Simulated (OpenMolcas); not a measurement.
# GeH2O2 (SMILES [OH][Ge][OH]) at UB3LYP/ANO-RCC-VDZP (DKH2, scramble 0.25)

Wanted: an energy scan of GeH2O2. 

Program for the calculation: OpenMolcas 26.06.

6 further runs of the same task are left out: 6 set aside as unsound or not needed.

### Step 1. The molecule

The species is GeH2O2 (5 atoms), meant as a singlet with charge 0. As SMILES, `[OH][Ge][OH]`. Geometry: relaxed at PBE0-D4/def2-TZVP. This is one conformer, not always the lowest.

Bond lengths: O1–Ge2 1.790 Å, Ge2–O3 1.790 Å, O1–H4 0.961 Å, O3–H5 0.961 Å. Angles: O1–Ge2–O3 102.4°, Ge2–O1–H4 118.8°, Ge2–O3–H5 118.8°.

### Step 2. The energy along one coordinate at UB3LYP/ANO-RCC-VDZP (DKH2, scramble 0.25)

File point1.xyz:

```xyz
5
R = 2.884
O     -2.141212    -1.400120     0.790818
Ge    -1.116612    -2.196420     2.023518
O      0.481688    -1.442920     1.738418
H     -0.940900     0.550800    -0.961500
H      0.566188    -0.787420     1.040318
```

File job.inp:

```
&GATEWAY
Coord=point1.xyz
Basis=ANO-RCC-VDZP
Group=NoSym
&SEWARD
&SCF
UHF
KSDFT=B3LYP
Scramble=0.25
PrOrbitals=0
>>> ForEach K in (1, 2, 3, 4, 5, 6, 7, 8, 9)
&GATEWAY
Coord=$CurrDir/point$K.xyz
Basis=ANO-RCC-VDZP
Group=NoSym
&SEWARD
&SCF
UHF
KSDFT=B3LYP
PrOrbitals=0
FileOrb=$Project.UhfOrb
>>> EndDo
```

Command:

```sh
$ export MOLCAS_MEM=1860
$ pymolcas job.inp > job.log
```

The log of the run:

```text
--- Start Module: gateway ---
[...]
--- Stop Module: gateway /rc=_RC_ALL_IS_WELL_ ---
[...]
      Basis functions           65
[...]
       Convergence after  26 Iterations
[...]
::    Total KS-DFT energy                           -2250.4770975205
[...]
       Convergence after   2 Iterations
[...]
::    Total KS-DFT energy                           -2250.4770975205
[...]
       Convergence after   9 Iterations
[...]
::    Total KS-DFT energy                           -2250.6559615873
[...]
--- Start Module: seward ---
[...]
--- Stop Module: seward /rc=_RC_ALL_IS_WELL_ ---
[...]
--- Start Module: scf ---
[...]
       Convergence after   9 Iterations
[...]
::    Total KS-DFT energy                           -2250.6425526060
[...]
      Total spin, S                                    -0.0000000000
[...]
      Total electronic charge=   50.000000
      Total            charge=   -0.000000
[...]
      Dipole Moment (debye):
      Origin of the operator (angstrom)=   -0.1818   -0.5749    0.5462
                   X=  2.9101E-01               Y=  7.7284E-01               Z= -7.6166E-01           Total=  1.1234E+00
      Quadrupole Moment (debye*angstrom):
[...]
--- Stop Module: scf /rc=_RC_ALL_IS_WELL_ ---
[...]
```

Run time: 2.9 min. Hardware: 1 thread of Intel Xeon Platinum 8259CL at 2.50GHz (Skylake/Cascade Lake), shared host; peak memory 0.41 GiB.

The scan, from its lowest point:

```
H4–O1 (Å)  energy (kJ/mol)
    2.884            469.6
    2.307            451.2
    1.923            403.8
    1.634            307.8
    1.394            184.8
    1.202             78.3
    1.057             14.4
    0.961              0.0
    0.865             35.2
```

### Step 3. What came out

Level: UB3LYP/ANO-RCC-VDZP (DKH2, scramble 0.25).

| quantity | value |
| --- | --- |
| lowest energy of the scan | -2250.65596 Eh |
